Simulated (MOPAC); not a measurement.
**PM7-HH run of InHSBr (SMILES [SH][In][Br])**

What is the vertical ionisation energy of InHSBr at PM7-HH? 

The results are computed with MOPAC 23.2.5.

9 further runs of the same task are left out: 9 set aside as unsound or not needed.

**1. The system as given**

InHSBr: 4 atoms, total charge 0, spin state doublet. As SMILES, `[SH][In][Br]`. Geometry: optimised at PM7-HH.

Bond lengths: S1–In2 2.453 Å, In2–Br3 2.478 Å, S1–H4 1.343 Å. Angles: S1–In2–Br3 118.4°, In2–S1–H4 104.3°.

**2. The harmonic vibrations at PM7-HH**

Contents of mol.mop:

```
doublet thermo(200,600,200) force uhf pm7-hh aux(precision=9) threads=1
frequencies of BrHInS

S     -1.172661 +1    -0.806416 +1     0.472274 +1
In     0.519337 +1     0.723813 +1    -0.429229 +1
Br     2.910661 +1     0.150311 +1    -0.126175 +1
H     -2.344064 +1    -0.231911 +1     0.152726 +1
```

On the command line:

```console
$ mopac mol.mop
```

mol.out, cut to the lines that bear on the results:

```text
MOPAC v23.2.5
PM7-HH CALCULATION RESULTS
[...]
           Empirical Formula: H S In Br  =     4 atoms
      MOLECULAR POINT GROUP   :   Cs
[...]
 DIPOLE           X         Y         Z       TOTAL
 POINT-CHG.     2.282    -4.889     0.002     5.395
 HYBRID        -1.260     0.852    -0.001     1.521
 SUM            1.022    -4.037     0.001     4.165
          GRADIENT NORM =   0.03398
[...]
          ZERO POINT ENERGY       5.805 KCAL/MOL
[...]
 FREQUENCY            66.02         S 1 -- In2         +91.5% (477.7%)      1.8%
[...]
 FREQUENCY           176.00         S 1 -- H 4         +99.9% ( 99.4%)      0.0%
[...]
 FREQUENCY           255.75         In2 -- Br3         +77.9% ( 99.8%)     99.4%
[...]
 FREQUENCY           394.23         S 1 -- In2         +61.7% (102.6%)     99.7%
[...]
 FREQUENCY           643.28         S 1 -- H 4         +98.6% ( 99.7%)      0.7%
[...]
 FREQUENCY          2525.40         S 1 -- H 4         +99.9% (100.0%)    100.0%
[...]
   TEMP. (K)   PARTITION FUNCTION   H.O.F.    ENTHALPY  HEAT CAPACITY ENTROPY
                                   KCAL/MOL   CAL/MOLE    CAL/K/MOL  CAL/K/MOL
 298.00  VIB.     0.1110D+02                  1462.2998     8.0196     9.6907
         ROT.     0.3528D+06                   888.2803     2.9808    28.3645
         INT.     0.3917D+07                  2350.5801    11.0005    38.0553
         TRA.     0.3324D+28                  1480.4672     4.9680    42.1698
         TOT.                      -14.491    3831.0473    15.9685    80.2250
 200.00  VIB.     0.4698D+01                   734.5457     6.6845     6.7470
         ROT.     0.1940D+06                   596.1613     2.9808    27.1759
[...]
           FORCE CONSTANT IN CARTESIAN COORDINATES (Millidynes/A)
    ATOM   CHEMICAL       X               Y               Z
   NUMBER   SYMBOL  FORCE CONSTANT  FORCE CONSTANT  FORCE CONSTANT
      1       S        2.587244        3.610994        0.017057
      2      In        2.742010        1.590992        0.016092
      3      Br        0.468429        1.453482        0.008443
      4       H        0.463560        3.446026        0.017838
[...]
 * JOB ENDED NORMALLY *
[...]
```

It took 0.14 s on 1 thread of Intel Xeon 6975P-C (Granite Rapids), shared host.

**3. The singlet cation: a single-point energy at PM7-HH**

Contents of brhins.mop:

```
PM7-HH 1SCF CHARGE=1 DISP SINGLET THREADS=1 AUX(PRECISION=6)
BrHInS energy

S -1.172661 1 -0.806416 1 0.472274 1
In 0.519337 1 0.723813 1 -0.429229 1
Br 2.910661 1 0.150311 1 -0.126175 1
H -2.344064 1 -0.231911 1 0.152726 1
```

On the command line:

```console
$ mopac brhins.mop
```

brhins.out, cut to the lines that bear on the results:

```text
MOPAC v23.2.5
PM7-HH CALCULATION RESULTS
[...]
           Empirical Formula: H S In Br  =     4 atoms
      MOLECULAR POINT GROUP   :   Cs
[...]
     SCF FIELD WAS ACHIEVED
[...]
                              SUM =        197.16527 KCAL/MOL = FINAL HEAT OF FORMATION
          TOTAL ENERGY            =       -459.57840 EV
          ELECTRONIC ENERGY       =       -858.92182 EV
          CORE-CORE REPULSION     =        399.34342 EV
          COSMO AREA              =        125.79 SQUARE ANGSTROMS
          COSMO VOLUME            =        113.77 CUBIC ANGSTROMS
          IONIZATION POTENTIAL    =         13.780722 EV
          HOMO LUMO ENERGIES (EV) =        -13.781 -6.771
          NO. OF FILLED LEVELS    =          8
          MOLECULAR WEIGHT        =        227.7919         POINT GROUP:  Cs
[...]
                             CARTESIAN COORDINATES
   1    S       -1.172661000    -0.806416000     0.472274000
   2   In        0.519337000     0.723813000    -0.429229000
   3   Br        2.910661000     0.150311000    -0.126175000
   4    H       -2.344064000    -0.231911000     0.152726000
           Empirical Formula: H S In Br  =     4 atoms
      MOLECULAR POINT GROUP   :   Cs
[...]
              NET ATOMIC CHARGES AND DIPOLE CONTRIBUTIONS
  ATOM NO.   TYPE          CHARGE      No. of ELECS.   s-Pop       p-Pop       d-Pop
    1          S          -0.060504        6.0605     1.89915     4.05235     0.10900
    2         In           0.921172        2.0788     0.33633     1.74250
    3         Br          -0.035690        7.0357     1.93992     5.09449     0.00129
    4          H           0.175022        0.8250     0.82498
 DIPOLE           X         Y         Z       TOTAL
 POINT-CHG.    -5.150     1.761    -0.957     5.526
 HYBRID        -0.763     2.583    -1.478     3.073
 SUM           -5.913     4.344    -2.436     7.731
[...]
 * JOB ENDED NORMALLY *
[...]
```

Wall time 0.16 s (1 thread of Intel Xeon 6975P-C (Granite Rapids), shared host).

**4. Summary of results**

Level: PM7-HH.

```
                                          quantity           value
                  run 2, PM7-HH: heat of formation  -14.5 kcal/mol
         run 2, PM7-HH: lowest harmonic wavenumber         66 cm⁻¹
        run 2, PM7-HH: highest harmonic wavenumber       2525 cm⁻¹
                  run 2, PM7-HH: zero-point energy     24.3 kJ/mol
                      singlet cation: total energy    -16.88919 Eh
                       singlet cation: HOMO energy       -13.78 eV
                       singlet cation: LUMO energy        -6.77 eV
                     singlet cation: HOMO–LUMO gap         7.01 eV
                 singlet cation: dispersion energy    -1.13 kJ/mol
                 singlet cation: heat of formation  197.2 kcal/mol
vertical ionisation energy (to the singlet cation)        9.178 eV
```

In words: Removing an electron at fixed nuclei costs 9.18 eV (212 kcal/mol). Only the singlet of the ionised species was computed; a triplet could lie lower. All 6 modes (run 2, PM7-HH) are real, so the shape is a minimum at this level.
